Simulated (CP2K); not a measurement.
**PM6 run of GePH4 (SMILES [PH2][GeH2])**

Aim: the energy difference between two shapes of GePH4 at PM6, from 2 runs. 

The calculation is run with CP2K 2026.2.

2 further runs of the same task are left out: 1 that didn't finish, 1 set aside as unsound or not needed.

**1. Starting point**

GePH4: 6 atoms, total charge 0, spin state doublet. As SMILES, `[PH2][GeH2]`. The shape comes from GFN2-xTB, which is rough for such elements, and wasn't checked as a minimum. This is one conformer, not always the lowest.

Bond lengths: P1–Ge2 2.313 Å, P1–H3 1.388 Å, P1–H4 1.388 Å, Ge2–H5 1.565 Å, Ge2–H6 1.565 Å. Angles: P1–Ge2–H5 102.6°, P1–Ge2–H6 102.4°, Ge2–P1–H3 96.9°, Ge2–P1–H4 96.8°, H5–Ge2–H6 96.5°, H3–P1–H4 92.5°.

**2. Energy and gradient at PM6**

Input file mol.inp:

```
&GLOBAL
 PROJECT_NAME mol
 RUN_TYPE ENERGY_FORCE
 PRINT_LEVEL MEDIUM
&END

&FORCE_EVAL
 METHOD Quickstep
 &DFT
  MULTIPLICITY 2
  LSD T
  &QS
   METHOD PM6
   EPS_DEFAULT 1.0E-10
   &SE
    &COULOMB
     CUTOFF [angstrom] 50
     RC_RANGE [angstrom] 0
    &END
    &EXCHANGE
     CUTOFF [angstrom] 50
     RC_RANGE [angstrom] 0
    &END
   &END
  &END
  &POISSON
   PERIODIC NONE
   POISSON_SOLVER ANALYTIC
  &END
  ! self-consistent field
  &SCF
   SCF_GUESS ATOMIC
   EPS_SCF 1.0E-06
   MAX_SCF 30
   &OT
    MINIMIZER DIIS
    PRECONDITIONER FULL_SINGLE_INVERSE
   &END
   &OUTER_SCF
    EPS_SCF 1.0E-06
    MAX_SCF 5
   &END
  &END
  ! extra output
  &PRINT
   &MOMENTS
    PERIODIC F
    REFERENCE COM
    MAX_MOMENT 1
   &END
   &MO_CUBES
    NLUMO 3
    NHOMO -1
    WRITE_CUBE F
   &END
   &HIRSHFELD OFF
   &END
  &END
 &END
 &SUBSYS
  &CELL
   ABC 17.4 19.5 18.3
   PERIODIC NONE
  &END
  &COORD
   P      7.998980     8.745150     9.067040
   Ge     9.401020    10.583840     9.129140
   H      8.637560     8.015030    10.060260
   H      8.663810     8.066280     8.055320
   H      8.832250    11.484970     7.982720
   H      8.813150    11.414830    10.317280
  &END
 &END
 &PRINT
  &FORCES ON
  &END
 &END
&END
```

Started as:

```bash
$ OMP_NUM_THREADS=1 cp2k.psmp -i mol.inp > mol.out 2>&1
```

The program printed, cut to the lines that bear on the results:

```text
CP2K| version string:                                       CP2K version 2026.2
[...]
 GLOBAL| Method name                                                        CP2K
[...]
 GLOBAL| Run type                                                   ENERGY_FORCE
[...]
                             - Atoms:                                          6
[...]
                             - Spherical basis functions:                     17
[...]
 Number of electrons:                                                          7
[...]
     1 OT DIIS     0.80E-01    0.0     0.13765807        -8.2614163847 -8.26E+00
[...]
    16 OT DIIS     0.80E-01    0.0     0.00000098       -10.1932813223 -1.21E-10
  *** SCF run converged in    16 steps ***
  Core-core repulsion energy [eV]:                            356.38420154968247
  Core Hamiltonian energy [eV]:                              -424.96789797900425
  Two-electron integral energy [eV]:                         -417.57918877846566
  Electronic energy [eV]:                                    -633.75749236823708
  Total energy [eV]:                                         -277.37329081855461
  Atomic reference energy [eV]:                               277.52390163995091
  Heat of formation [kcal/mol]:                                 3.47316832598898
[...]
 SE_DIPOLE| Moment [Debye]          0.33752077       0.50784856       0.00565050
 SE_DIPOLE| Derivative [a.u.]       0.00000000       0.00000000       0.00000000
 *** WARNING in qs_scf_post_se.F:140 :: Printing of MO cube files not ***
 *** implemented for Semi-Empirical method.                           ***
 ENERGY| Total FORCE_EVAL ( QS ) energy [hartree]            -10.193281322312053
 FORCES| Atomic forces [hartree/bohr]
 FORCES|   Atom     x               y               z               |f|
 FORCES|      1  5.78530851E-03  4.63846618E-02  1.19971870E-03   4.67594479E-02
 FORCES|      2 -5.85753109E-02  1.96826711E-02  6.81843710E-05   6.17938447E-02
 FORCES|      3  7.38334136E-03 -2.44597132E-02  3.88863521E-02   4.65289123E-02
 FORCES|      4  8.39708291E-03 -2.27186160E-02 -4.00554129E-02   4.68090014E-02
 FORCES|      5  1.85109965E-02 -9.64110572E-03  2.03836881E-03   2.09705236E-02
 FORCES|      6  1.84985816E-02 -9.24789794E-03 -2.13721110E-03   2.07915562E-02
 FORCES| Sum    -6.93889390E-17  0.00000000E+00 -9.71445147E-17
 FORCES| Total atomic force                                       1.19381245E-16
[...]
```

Wall time 1.4 s (1 thread of Intel Xeon 6975P-C (Granite Rapids), shared host); peak memory 0.18 GiB.

**3. The distorted shape**

Input file mol.inp:

```
&GLOBAL
 PROJECT mol
 RUN_TYPE ENERGY_FORCE
 PRINT_LEVEL MEDIUM
&END GLOBAL
&FORCE_EVAL
 METHOD QS
 &DFT
  MULTIPLICITY 2
  UKS T
  &QS
   METHOD PM6
   EPS_DEFAULT 1.0E-10
   &SE
    &COULOMB
     CUTOFF [angstrom] 50
     RC_RANGE [angstrom] 0
    &END COULOMB
    &EXCHANGE
     CUTOFF [angstrom] 50
     RC_RANGE [angstrom] 0
    &END EXCHANGE
   &END SE
  &END QS
  &POISSON
   PERIODIC NONE
   POISSON_SOLVER ANALYTIC
  &END POISSON
  ! self-consistent field
  &SCF
   SCF_GUESS ATOMIC
   EPS_SCF 1.0E-06
   MAX_SCF 30
   &OT
    MINIMIZER DIIS
    PRECONDITIONER FULL_SINGLE_INVERSE
   &END OT
   &OUTER_SCF
    EPS_SCF 1.0E-06
    MAX_SCF 5
   &END OUTER_SCF
  &END SCF
  &PRINT
   &MOMENTS
    PERIODIC F
    REFERENCE COM
    MAX_MOMENT 1
   &END MOMENTS
   &MO_CUBES
    NLUMO 3
    NHOMO -1
    WRITE_CUBE F
   &END MO_CUBES
   &HIRSHFELD OFF
   &END HIRSHFELD
  &END PRINT
 &END DFT
 ! atoms, cell and kinds
 &SUBSYS
  ! vacuum box
  &CELL
   ABC 17.5 19.5 18.4
   PERIODIC NONE
  &END CELL
  &COORD
   P      8.024956     8.703266     9.133106
   Ge     9.475044    10.578090     9.197102
   H      8.750722     8.029924    10.086524
   H      8.716526     8.009118     8.071192
   H      9.020060    11.490882     8.016448
   H      8.884978    11.319929    10.383552
  &END COORD
 &END SUBSYS
 ! extra output
 &PRINT
  &FORCES ON
  &END FORCES
 &END PRINT
&END FORCE_EVAL
```

Started as:

```bash
$ OMP_NUM_THREADS=1 cp2k.psmp -i mol.inp > mol.out 2>&1
```

The program printed, cut to the lines that bear on the results:

```text
CP2K| version string:                                       CP2K version 2026.2
[...]
 GLOBAL| Method name                                                        CP2K
[...]
 GLOBAL| Run type                                                   ENERGY_FORCE
[...]
                             - Atoms:                                          6
[...]
                             - Spherical basis functions:                     17
[...]
 Number of electrons:                                                          7
[...]
     1 OT DIIS     0.80E-01    0.0     0.13635212        -8.3004114793 -8.30E+00
[...]
    23 OT DIIS     0.80E-01    0.0     0.00000084       -10.1928028450 -6.75E-11
  *** SCF run converged in    23 steps ***
  Core-core repulsion energy [eV]:                            353.42707193520664
  Core Hamiltonian energy [eV]:                              -424.40018236964050
  Two-electron integral energy [eV]:                         -412.77432070754060
  Electronic energy [eV]:                                    -630.78734272341080
  Total energy [eV]:                                         -277.36027078820416
  Atomic reference energy [eV]:                               277.52390163995091
  Heat of formation [kcal/mol]:                                 3.77341738244790
[...]
 SE_DIPOLE| Moment [Debye]          0.07116695       0.39242535       0.08289375
 SE_DIPOLE| Derivative [a.u.]       0.00000000       0.00000000       0.00000000
 *** WARNING in qs_scf_post_se.F:140 :: Printing of MO cube files not ***
 *** implemented for Semi-Empirical method.                           ***
 ENERGY| Total FORCE_EVAL ( QS ) energy [hartree]            -10.192802844968543
 FORCES| Atomic forces [hartree/bohr]
 FORCES|   Atom     x               y               z               |f|
 FORCES|      1  2.76324293E-02  5.14573057E-02 -3.05639062E-02   6.59208451E-02
 FORCES|      2 -6.41495381E-02 -5.05439171E-03 -1.28231915E-02   6.56135988E-02
 FORCES|      3  1.40613096E-02 -3.00643652E-02  4.59584005E-02   5.66900437E-02
 FORCES|      4 -7.35973315E-03 -5.14482593E-03 -1.49150576E-02   1.74095907E-02
 FORCES|      5  1.63816251E-02 -1.09401861E-02  4.15133747E-03   2.01315403E-02
 FORCES|      6  1.34339072E-02 -2.53536793E-04  8.19241726E-03   1.57368944E-02
 FORCES| Sum     4.85722573E-17 -8.32667268E-17 -7.63278329E-17
 FORCES| Total atomic force                                       1.22957513E-16
[...]
```

It took 1.4 s on 1 thread of Intel Xeon 6975P-C (Granite Rapids), shared host; peak memory 0.19 GiB.

**4. Outcome**

Level: PM6.

| quantity | value |
| --- | --- |
| first shape: total energy | -10.19328 Eh |
| first shape: dipole moment | 0.61 D |
| first shape: heat of formation at this unrelaxed shape | 3.5 kcal/mol |
| first shape: largest force on an atom | 3.178 eV/Å |
| distorted shape: total energy | -10.19280 Eh |
| distorted shape: dipole moment | 0.41 D |
| distorted shape: heat of formation at this unrelaxed shape | 3.8 kcal/mol |
| distorted shape: largest force on an atom | 3.390 eV/Å |
| energy change with the atoms displaced | 0.013 eV |

With the atoms displaced the energy rises by 0.01 eV (0.3 kcal/mol). The first shape isn't relaxed at this level, so the change isn't measured from a minimum. The largest force (first shape) is 3.18 eV/Å: the shape isn't a stationary point for this species at this level.
